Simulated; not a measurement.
# Mg2H3: one candidate structure

Where does Mg2H3 go from the start given, A-type sesquioxide type (P-3m1, No. 164)?

Method: DFT PBE, scalar-relativistic, plane waves, PAW.

1 further run of the same task is left out (it didn't finish).

### Step 1. The starting structure

Symmetry: P-3m1, No. 164, trigonal system. Conventional cell: a = 3.428 Å, b = 3.428 Å, c = 5.334 Å, α = 90.00°, β = 90.00°, γ = 120.00°. Mg (site symmetry 3m) is surrounded by 7 H at 2.06 to 2.37 Å. H (site symmetry -3m) has 6 Mg at 2.37 Å as nearest neighbours. H (site symmetry 3m) is surrounded by 4 Mg at 2.06 to 2.13 Å.

As a file:

```cif
data_structure
_symmetry_space_group_name_H-M 'P 1'
_symmetry_Int_Tables_number 1
_cell_length_a 3.4281
_cell_length_b 3.4281
_cell_length_c 5.3336
_cell_angle_alpha 90.000
_cell_angle_beta 90.000
_cell_angle_gamma 120.000
_cell_volume 54.28
loop_
_atom_site_label
_atom_site_type_symbol
_atom_site_fract_x
_atom_site_fract_y
_atom_site_fract_z
_atom_site_occupancy
Mg1 Mg 0.33333 0.66667 0.24500 1
Mg2 Mg 0.66667 0.33333 0.75500 1
H1 H 0.00000 0.00000 0.00000 1
H2 H 0.33333 0.66667 0.64500 1
H3 H 0.66667 0.33333 0.35500 1
```

### Step 2. Probe: one point at the start

input.yaml reads:

```yaml
crystal:
  lattice:
    - [3.4280960636, 0.0, 0.0]
    - [-1.7140480318, 2.9688182777, 0.0]
    - [0.0, 0.0, 5.3335606269]
  atoms:
    - { symbol: Mg, position: [0.3333333333, 0.6666666667, 0.245] }
    - { symbol: Mg, position: [0.6666666667, 0.3333333333, 0.755] }
    - { symbol: H, position: [0.0, 0.0, 0.0] }
    - { symbol: H, position: [0.3333333333, 0.6666666667, 0.645] }
    - { symbol: H, position: [0.6666666667, 0.3333333333, 0.355] }
basis:
  ecutwfc: 420
kpoints:
  mp_grid: { grid: [6, 6, 4] }
hamiltonian:
  xc: pbe
scf:
  occupations: { method: gaussian, width: 0.1 }
  lower_state_search: "off"
output:
  forces: true
  stress: true
  eigenvalues: true
```

Command:

```sh
dft run input.yaml --threads 1 --pin off --max-ram 2560MiB --backend cpu --events-out ev --progress --plain --runs-dir out
```

Output, shortened:

```text
Warning: RAYON_NUM_THREADS=1 ignored (pool sized by the plan → 1); use --threads N
[...]
Pseudopotentials: kind: paw
Pseudopotential: Mg, paw, valence charge 10, recommended cutoff 420 eV (normal), Mg.paw
Pseudopotential: H, paw, valence charge 1, recommended cutoff 420 eV (normal), H.paw
Functional definition: PBE
[...]
Crystal: 5 atoms, lattice volume = 54.282 Å³
Basis set: ecut = 420 eV, 1085 PW (Γ), exchange–correlation on 48×48×72 points (8 copies of the dense FFT grid, shifted against one another)
Bands: 17, of which v1, the nominal top of the filled ones, is band 12 counted from 1 (11 counted from 0)
Symmetry: 12 space group operations
Space group: P-3m1 (ITA 164), of the structure as read, at distance tolerance 3.8e-5 Å
[...]
Fermi energy:    5.895293 eV
[...]
--- Forces (eV/Å), atoms counted from 1 ---
  atom   1  Mg     0.00000000    -0.00000000     0.07629950
  atom   2  Mg    -0.00000000     0.00000000    -0.07629950
  atom   3  H      0.00000000    -0.00000000     0.00000000
  atom   4  H      0.00000000     0.00000000     0.08122458
  atom   5  H     -0.00000000    -0.00000000    -0.08122458
[...]
--- Stress (GPa, compression-positive) ---
       -4.391542       0.000000       0.000000
        0.000000      -4.391542      -0.000000
        0.000000       0.000000      -1.525848
  P = ⅓ Tr σ = -3.4363 GPa (-34.363 kbar)
--- Band table (eV; the first three rows and the last of 24) ---
  k-point 0: bands = ["-71.0406", "-71.0390", "-37.8079", "-37.7903", "-37.7903", "-37.7880", "-37.7868", "-37.7868", "-3.9043", "0.4886", "0.8876", "10.3241", "10.7436", "13.4603", "13.4603", "13.7632", "13.7632"]
[...]
```

Wall time 1.4 s (1 thread of Arm Neoverse V1, shared host); peak memory 0.27 GiB.

From the probe: pressure -3.4 GPa, largest force 0.08 eV/Å, gap on this mesh none (metal). The gap decides the next run's mesh: 12×12×8 points.

(Continued in part 2 of 4.)
